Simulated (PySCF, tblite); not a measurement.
# C6H12O2: Lewis adducts, NMR shifts, part 3 of 3

tblite 0.8.0 and PySCF 2.14.0. Atoms count from 0.

## 18. NMR shifts: GIAO PBE0/pcSseg-1

What the job is given:

```
{"job": {"kind": "nmr", "xc": "PBE0", "basis": "pcSseg-1", "pop": false}, "charge": 0, "multiplicity": 1}
C     -1.907073     0.040674    -0.524127
C     -0.536020    -0.096503     0.142169
C     -0.169215     1.211834     0.845783
C     -0.558481    -1.246790     1.150685
C      0.471046    -0.398419    -0.969208
O      1.792996    -0.577045    -0.451987
C      2.708070     0.352751    -0.704768
O      2.548397     1.358291    -1.338509
H     -2.188257    -0.878944    -1.061870
H     -1.924172     0.874648    -1.243511
H     -2.683601     0.234981     0.231376
H     -0.914649     1.453333     1.618991
H     -0.127574     2.052647     0.136444
H      0.809695     1.141308     1.343771
H     -0.850537    -2.193685     0.668894
H     -1.280823    -1.042272     1.956005
H      0.430685    -1.392003     1.609172
H      0.484023     0.410223    -1.714817
H      0.214861    -1.345372    -1.468189
H      3.667545     0.054650    -0.234978
```

Method: GIAO PBE0/pcSseg-1 NMR shielding, non-relativistic, gas phase.

Output:

```text
coarse grid: 16128 points
cycle   1  E = -385.6047968901  dE =  9.456e-01  |g| = 8.980e-01  |ddm| = 3.713e+00
cycle   2  E = -385.2869101127  dE =  3.179e-01  |g| = 1.583e+00  |ddm| = 1.519e+00
cycle   3  E = -385.7483055546  dE = -4.614e-01  |g| = 2.885e-01  |ddm| = 1.083e+00
cycle   4  E = -385.7634463807  dE = -1.514e-02  |g| = 8.282e-02  |ddm| = 2.308e-01
cycle   5  E = -385.7645090781  dE = -1.063e-03  |g| = 2.380e-02  |ddm| = 5.241e-02
cycle   6  E = -385.7646256275  dE = -1.165e-04  |g| = 5.314e-03  |ddm| = 1.785e-02
cycle   7  E = -385.7646314959  dE = -5.868e-06  |g| = 1.258e-03  |ddm| = 4.909e-03
final grid: 154128 points
cycle   8  E = -385.8350890449  dE = -5.486e-05  |g| = 1.469e-02  |ddm| = 4.141e-02
cycle   9  E = -385.8350420824  dE =  4.696e-05  |g| = 2.153e-02  |ddm| = 2.471e-02
cycle  10  E = -385.8351320657  dE = -8.998e-05  |g| = 2.565e-03  |ddm| = 1.443e-02
cycle  11  E = -385.8351332658  dE = -1.200e-06  |g| = 5.502e-04  |ddm| = 1.726e-03
cycle  12  E = -385.8351333098  dE = -4.400e-08  |g| = 2.392e-04  |ddm| = 5.156e-04
cycle  13  E = -385.8351333211  dE = -1.128e-08  |g| = 3.862e-05  |ddm| = 1.858e-04
cycle  14  E = -385.8351333214  dE = -2.739e-10  |g| = 1.597e-05  |ddm| = 4.592e-05
converged SCF energy = -385.8351333214

GIAO shielding tensors (ppm)
atom      isotropic    diamagn.    paramagn.     s11        s22        s33       span
  0 C      156.360     247.978     -91.618    138.885    143.305    186.890     48.005
  1 C      151.890     245.319     -93.428    148.013    149.264    158.394     10.380
  2 C      157.651     249.265     -91.614    139.370    150.004    183.580     44.211
  3 C      156.388     248.118     -91.730    136.045    147.952    185.166     49.121
  4 C      113.078     249.867    -136.789     72.560    121.347    145.329     72.769
  5 O      120.035     400.444    -280.409    -63.134    192.788    230.450    293.583
  6 C       19.958     245.667    -225.709    -85.515     70.460     74.930    160.445
  7 O     -102.622     402.342    -504.964   -394.173   -221.767    308.075    702.248
  8 H       30.489      30.948      -0.459     26.665     27.912     36.889     10.225
  9 H       30.387      31.102      -0.716     26.266     28.063     36.830     10.564
 10 H       30.297      30.808      -0.512     26.721     27.743     36.426      9.706
 11 H       30.553      31.761      -1.208     26.707     28.287     36.666      9.959
 12 H       30.400      32.330      -1.930     26.591     27.949     36.660     10.069
 13 H       30.281      32.739      -2.458     26.424     29.178     35.242      8.818
 14 H       30.499      31.243      -0.743     26.911     27.548     37.040     10.129
 15 H       30.483      31.193      -0.710     26.741     28.157     36.551      9.810
 16 H       29.755      31.307      -1.552     25.228     28.669     35.367     10.139
 17 H       26.277      33.807      -7.530     21.869     27.374     29.589      7.720
 18 H       28.241      32.473      -4.233     23.194     28.646     32.882      9.688
 19 H       23.323      25.650      -2.327     18.893     23.322     27.754      8.861
```

It took 26 s on 1 thread of Arm Neoverse V1, shared host; peak memory 1.1 GiB.

No reference compound was run at this level, so shieldings alone are listed. Atoms listed in one row are averaged.

| atoms | environment | σ (ppm) |
| --- | --- | --- |
| C6 | ester carbonyl carbon | 20.0 |
| C4 | sp3 CH2 bonded to O | 113.1 |
| C1 | quaternary sp3 carbon | 151.9 |
| C0, C2, C3 | methyl carbon | 156.8 |
| H19 | hydrogen on an ester carbonyl carbon | 23.32 |
| H17, H18 | hydrogen on an sp3 CH2 bonded to O | 27.26 |
| H8, H9, H10, H11, H12 and 4 more | hydrogen on a methyl carbon | 30.35 |
| O7 | ester carbonyl oxygen | -102.6 |
| O5 | ester alkoxy oxygen | 120.0 |

## 19. NMR shifts (C6H13O2−): GIAO PBE0/pcSseg-1

What the job is given:

```
{"job": {"kind": "nmr", "xc": "PBE0", "basis": "pcSseg-1", "pop": false}, "charge": -1, "multiplicity": 1}
C     -1.898850     0.261456    -0.496995
C     -0.544898    -0.063743     0.131281
C      0.058574     1.196004     0.750745
C     -0.711513    -1.136908     1.205990
C      0.400239    -0.585913    -0.976962
O      1.655660    -0.925223    -0.526741
C      2.777268     0.112667    -0.883367
O      2.439975     1.006183    -1.735443
H     -2.329983    -0.626546    -0.991535
H     -1.797932     1.052467    -1.258672
H     -2.623468     0.609592     0.260382
H     -0.604886     1.617544     1.528075
H      0.245973     1.959013    -0.020678
H      1.032603     0.963828     1.207384
H     -1.179637    -2.045689     0.788639
H     -1.340595    -0.781545     2.042337
H      0.276842    -1.420769     1.598946
H      0.493977     0.197912    -1.758579
H     -0.085824    -1.476719    -1.438970
H      3.045672     0.478432     0.157467
H      3.586915    -0.614699    -1.188824
```

Method: GIAO PBE0/pcSseg-1 NMR shielding, non-relativistic, gas phase.

Output:

```text
coarse grid: 16752 points
cycle   1  E = -386.1018733985  dE =  7.304e-01  |g| = 1.075e+00  |ddm| = 3.792e+00
cycle   2  E = -383.9295369462  dE =  2.172e+00  |g| = 2.527e+00  |ddm| = 1.352e+01
cycle   3  E = -386.2130863268  dE = -2.284e+00  |g| = 7.485e-01  |ddm| = 1.344e+01
cycle   4  E = -386.3318208269  dE = -1.187e-01  |g| = 2.216e-01  |ddm| = 6.461e-01
cycle   5  E = -386.3414014898  dE = -9.581e-03  |g| = 1.472e-01  |ddm| = 4.954e-01
cycle   6  E = -386.3454947773  dE = -4.093e-03  |g| = 3.299e-02  |ddm| = 1.599e-01
cycle   7  E = -386.3457260484  dE = -2.313e-04  |g| = 8.779e-03  |ddm| = 4.868e-02
cycle   8  E = -386.3457425709  dE = -1.652e-05  |g| = 2.573e-03  |ddm| = 1.040e-02
cycle   9  E = -386.3457440453  dE = -1.474e-06  |g| = 4.939e-04  |ddm| = 2.548e-03
final grid: 159504 points
cycle  10  E = -386.4178594788  dE = -6.046e-05  |g| = 1.331e-02  |ddm| = 4.313e-02
cycle  11  E = -386.4178208748  dE =  3.860e-05  |g| = 1.948e-02  |ddm| = 2.799e-02
cycle  12  E = -386.4178959644  dE = -7.509e-05  |g| = 1.528e-03  |ddm| = 1.784e-02
cycle  13  E = -386.4178964355  dE = -4.711e-07  |g| = 2.837e-04  |ddm| = 1.910e-03
cycle  14  E = -386.4178964494  dE = -1.392e-08  |g| = 1.428e-04  |ddm| = 4.527e-04
cycle  15  E = -386.4178964528  dE = -3.409e-09  |g| = 5.076e-05  |ddm| = 1.633e-04
cycle  16  E = -386.4178964533  dE = -4.466e-10  |g| = 1.357e-05  |ddm| = 6.213e-05
converged SCF energy = -386.4178964533

GIAO shielding tensors (ppm)
atom      isotropic    diamagn.    paramagn.     s11        s22        s33       span
  0 C      155.134     248.185     -93.051    138.705    139.871    186.826     48.120
  1 C      150.361     245.170     -94.808    142.833    149.107    159.143     16.310
  2 C      157.241     248.162     -90.921    137.713    147.355    186.655     48.941
  3 C      153.559     248.362     -94.803    131.319    146.316    183.042     51.723
  4 C      120.783     242.825    -122.042     77.907    128.135    156.307     78.401
  5 O      222.337     402.204    -179.867    151.380    195.619    320.013    168.633
  6 C       75.152     232.475    -157.323     30.076     81.972    113.409     83.333
  7 O      167.155     404.349    -237.194    -23.850    187.468    337.846    361.696
  8 H       30.877      31.584      -0.707     27.387     28.432     36.811      9.424
  9 H       30.581      31.331      -0.750     26.748     28.557     36.438      9.691
 10 H       31.053      31.416      -0.363     27.696     28.538     36.924      9.227
 11 H       31.596      32.099      -0.503     27.856     29.340     37.593      9.737
 12 H       30.112      31.462      -1.350     25.541     28.903     35.892     10.351
 13 H       29.775      31.672      -1.897     26.253     28.966     34.108      7.855
 14 H       30.990      31.901      -0.911     27.720     28.038     37.212      9.492
 15 H       31.227      31.759      -0.532     27.671     29.092     36.917      9.246
 16 H       29.373      31.269      -1.896     24.849     28.872     34.398      9.549
 17 H       26.358      31.126      -4.769     22.278     26.032     30.763      8.486
 18 H       29.340      32.238      -2.899     22.902     30.082     35.035     12.134
 19 H       24.321      28.705      -4.384     19.335     24.520     29.106      9.772
 20 H       24.466      26.478      -2.012     19.100     23.725     30.574     11.474
```

It took 31 s on 1 thread of Arm Neoverse V1, shared host; peak memory 1.1 GiB.

No reference compound was run at this level, so shieldings alone are listed. Atoms listed in one row are averaged.

| atoms | environment | σ (ppm) |
| --- | --- | --- |
| C6 | sp3 CH2 bonded to 2 O | 75.2 |
| C4 | sp3 CH2 bonded to O | 120.8 |
| C1 | quaternary sp3 carbon | 150.4 |
| C0, C2, C3 | methyl carbon | 155.3 |
| H19, H20 | hydrogen on an sp3 CH2 bonded to 2 O | 24.39 |
| H17, H18 | hydrogen on an sp3 CH2 bonded to O | 27.85 |
| H8, H9, H10, H11, H12 and 4 more | hydrogen on a methyl carbon | 30.62 |
| O7 | oxygen bonded to C | 167.2 |
| O5 | ether oxygen | 222.3 |

## 20. NMR shifts (C6H12FO2−, CC(C)(C)CO[C@@H]([O-])F): GIAO PBE0/pcSseg-1

What the job is given:

```
{"job": {"kind": "nmr", "xc": "PBE0", "basis": "pcSseg-1", "pop": false}, "charge": -1, "multiplicity": 1}
C     -1.938918     0.065766    -0.539903
C     -0.555469    -0.012752     0.107625
C     -0.207742     1.334862     0.741763
C     -0.540961    -1.102880     1.178419
C      0.461528    -0.370660    -0.997993
O      1.719181    -0.746181    -0.536904
C      2.750495     0.270920    -0.536294
O      2.562663     1.291382    -1.218135
H     -2.233732    -0.903781    -0.977989
H     -1.957309     0.818727    -1.346233
H     -2.707504     0.348605     0.199867
H     -0.927946     1.582861     1.542705
H     -0.232090     2.138547    -0.011503
H      0.809906     1.315214     1.158563
H     -0.801538    -2.086523     0.750026
H     -1.261905    -0.878177     1.984121
H      0.467018    -1.179574     1.611958
H      0.561178     0.486420    -1.691319
H      0.055789    -1.233519    -1.564312
H      3.692492    -0.321883    -0.635732
F      2.864401     0.583444     0.980830
```

Level: GIAO PBE0/pcSseg-1 NMR shielding, non-relativistic, gas phase.

Output:

```text
coarse grid: 17216 points
cycle   1  E = -485.2789803922  dE =  8.761e-01  |g| = 1.139e+00  |ddm| = 3.801e+00
cycle   2  E = -484.9744568104  dE =  3.045e-01  |g| = 1.751e+00  |ddm| = 2.697e+00
cycle   3  E = -485.5181853208  dE = -5.437e-01  |g| = 2.260e-01  |ddm| = 1.774e+00
cycle   4  E = -485.5269298470  dE = -8.745e-03  |g| = 8.724e-02  |ddm| = 2.537e-01
cycle   5  E = -485.5280845565  dE = -1.155e-03  |g| = 2.234e-02  |ddm| = 6.685e-02
cycle   6  E = -485.5281835452  dE = -9.899e-05  |g| = 5.429e-03  |ddm| = 1.983e-02
cycle   7  E = -485.5281896024  dE = -6.057e-06  |g| = 1.194e-03  |ddm| = 5.810e-03
final grid: 165736 points
cycle   8  E = -485.6113256163  dE = -6.520e-05  |g| = 1.443e-02  |ddm| = 4.267e-02
cycle   9  E = -485.6112797639  dE =  4.585e-05  |g| = 2.118e-02  |ddm| = 2.849e-02
cycle  10  E = -485.6113677534  dE = -8.799e-05  |g| = 1.794e-03  |ddm| = 1.730e-02
cycle  11  E = -485.6113683491  dE = -5.957e-07  |g| = 4.253e-04  |ddm| = 1.554e-03
cycle  12  E = -485.6113683739  dE = -2.479e-08  |g| = 2.028e-04  |ddm| = 5.291e-04
cycle  13  E = -485.6113683809  dE = -7.011e-09  |g| = 4.486e-05  |ddm| = 1.787e-04
cycle  14  E = -485.6113683812  dE = -3.056e-10  |g| = 2.097e-05  |ddm| = 5.150e-05
converged SCF energy = -485.6113683812

GIAO shielding tensors (ppm)
atom      isotropic    diamagn.    paramagn.     s11        s22        s33       span
  0 C      152.841     248.906     -96.065    132.548    139.709    186.267     53.719
  1 C      151.662     245.183     -93.521    146.442    149.789    158.756     12.314
  2 C      155.439     248.661     -93.222    135.958    150.753    179.607     43.648
  3 C      155.488     248.485     -92.998    135.307    148.766    182.391     47.084
  4 C      118.248     244.081    -125.833     78.622    124.886    151.236     72.614
  5 O      187.084     401.211    -214.127     75.314    198.877    287.061    211.746
  6 C       59.434     230.656    -171.222      1.380     57.090    119.833    118.453
  7 O      143.529     404.143    -260.614     54.141    111.841    264.605    210.465
  8 H       30.939      31.853      -0.914     27.358     28.394     37.065      9.707
  9 H       30.655      31.651      -0.996     26.923     28.490     36.552      9.629
 10 H       30.873      31.667      -0.794     27.612     28.307     36.701      9.089
 11 H       31.554      32.370      -0.816     27.763     29.549     37.350      9.586
 12 H       30.788      32.345      -1.557     27.110     28.786     36.467      9.357
 13 H       28.011      30.890      -2.879     22.108     27.396     34.528     12.421
 14 H       30.998      32.050      -1.052     27.762     27.877     37.356      9.594
 15 H       31.262      32.070      -0.809     27.780     29.052     36.954      9.174
 16 H       29.000      31.193      -2.193     24.028     29.140     33.831      9.802
 17 H       26.509      32.149      -5.640     22.328     27.468     29.732      7.404
 18 H       29.159      32.544      -3.386     22.491     30.537     34.449     11.958
 19 H       24.262      25.219      -0.957     20.874     21.647     30.266      9.392
 20 F      178.425     483.608    -305.183     52.181     82.550    400.545    348.364
```

Wall time 35 s (1 thread of Arm Neoverse V1, shared host); peak memory 1.1 GiB.

No reference compound was run at this level, so shieldings alone are listed. Atoms listed in one row are averaged.

| atoms | environment | σ (ppm) |
| --- | --- | --- |
| C6 | carbon bonded to F, 2 O, H | 59.4 |
| C4 | carbon bonded to C, O, 2 H | 118.2 |
| C1 | carbon bonded to 4 C | 151.7 |
| C0, C2, C3 | carbon bonded to C, 3 H | 154.6 |
| H19 | hydrogen on a carbon bonded to F, 2 O | 24.26 |
| H17 | hydrogen on a carbon bonded to C, O | 26.51 |
| H18 | hydrogen on a carbon bonded to C, O | 29.16 |
| H8, H9, H10, H11, H12 and 4 more | hydrogen on a carbon bonded to C | 30.45 |
| O7 | oxygen bonded to C | 143.5 |
| O5 | oxygen bonded to 2 C | 187.1 |
| F20 | fluorine bonded to C | 178.4 |

## 21. Spectra of the species

What the job is given:

```
{"job": {"kind": "la", "atoms": [6], "partners": ["H-", "F-"], "geom": {"xc": "PBE0", "basis": "ma-def2-SVP", "d3": "d3bj", "grid": 1}, "level": {"xc": "wB97X", "basis": "ma-def2-SVP", "d3": "d3bj", "solvents": ["dichloromethane"]}, "spectra": true}, "charge": 0, "multiplicity": 1}
C     -1.907073     0.040674    -0.524127
C     -0.536020    -0.096503     0.142169
C     -0.169215     1.211834     0.845783
C     -0.558481    -1.246790     1.150685
C      0.471046    -0.398419    -0.969208
O      1.792996    -0.577045    -0.451987
C      2.708070     0.352751    -0.704768
O      2.548397     1.358291    -1.338509
H     -2.188257    -0.878944    -1.061870
H     -1.924172     0.874648    -1.243511
H     -2.683601     0.234981     0.231376
H     -0.914649     1.453333     1.618991
H     -0.127574     2.052647     0.136444
H      0.809695     1.141308     1.343771
H     -0.850537    -2.193685     0.668894
H     -1.280823    -1.042272     1.956005
H      0.430685    -1.392003     1.609172
H      0.484023     0.410223    -1.714817
H      0.214861    -1.345372    -1.468189
H      3.667545     0.054650    -0.234978
```

Output:

```text
nmr CC(C)(C)COC=O +0: GIAO PBE0/pcSseg-1 NMR shielding, non-relativistic, gas phase
nmr CC(C)(C)COC[O-] -1: GIAO PBE0/pcSseg-1 NMR shielding, non-relativistic, gas phase
nmr CC(C)(C)CO[C@@H]([O-])F -1: GIAO PBE0/pcSseg-1 NMR shielding, non-relativistic, gas phase
```

It took 92 s on 1 thread of Arm Neoverse V1, shared host; peak memory 1.1 GiB.

This step only lists the spectra that were run on the species above.

## 22. What came out

The summary covers parts 1 to 3.

| quantity | value |
| --- | --- |
| strongest single infrared mode (GFN2-xTB) | 1788 cm⁻¹, 514 km/mol |
| zero-point energy (GFN2-xTB) | 107.7 kcal/mol |
| point group | C1 |
| rotational constants (main isotopes) | 3.54, 1.28, 1.21 GHz |
| binding enthalpy (−ΔH), H- (wB97X-D3(BJ)/ma-def2-SVP) | 145.9 kJ/mol |
| binding enthalpy (−ΔH), F- (wB97X-D3(BJ)/ma-def2-SVP) | 96.5 kJ/mol |
| shieldings of C, H, O (PBE0/pcSseg-1, a mean where the table joins atoms) | C6 20.0, C4 113.1, C1 151.9, C0 156.8, H19 23.3, H17 27.3, H8 30.3, O7 -102.6 ppm and more |

**Reading.** All 54 modes are real, so the xTB geometry is a minimum. The strongest single mode, at 1788 cm⁻¹, moves mainly C6 and O7. Unscaled tight-binding wavenumbers are off by several per cent, some by more. Its intensities can rank the bands wrongly. The optimisation took 4 steps and gained 0.045 eV; among the close pairs (by a distance rule), C0–H8 changed most, from 1.088 to 1.102 Å (PBE0/ma-def2-SVP). At wB97X-D3(BJ)/ma-def2-SVP the binding enthalpy (−ΔH) runs from 96.5 kJ/mol (F-) to 145.9 kJ/mol (H-). The driver flags rows whose values are rough: thermal terms taken from another structure (F-). At PBE0/pcSseg-1: The largest span, 702 ppm, is at O7, where the paramagnetic term is -505 ppm.
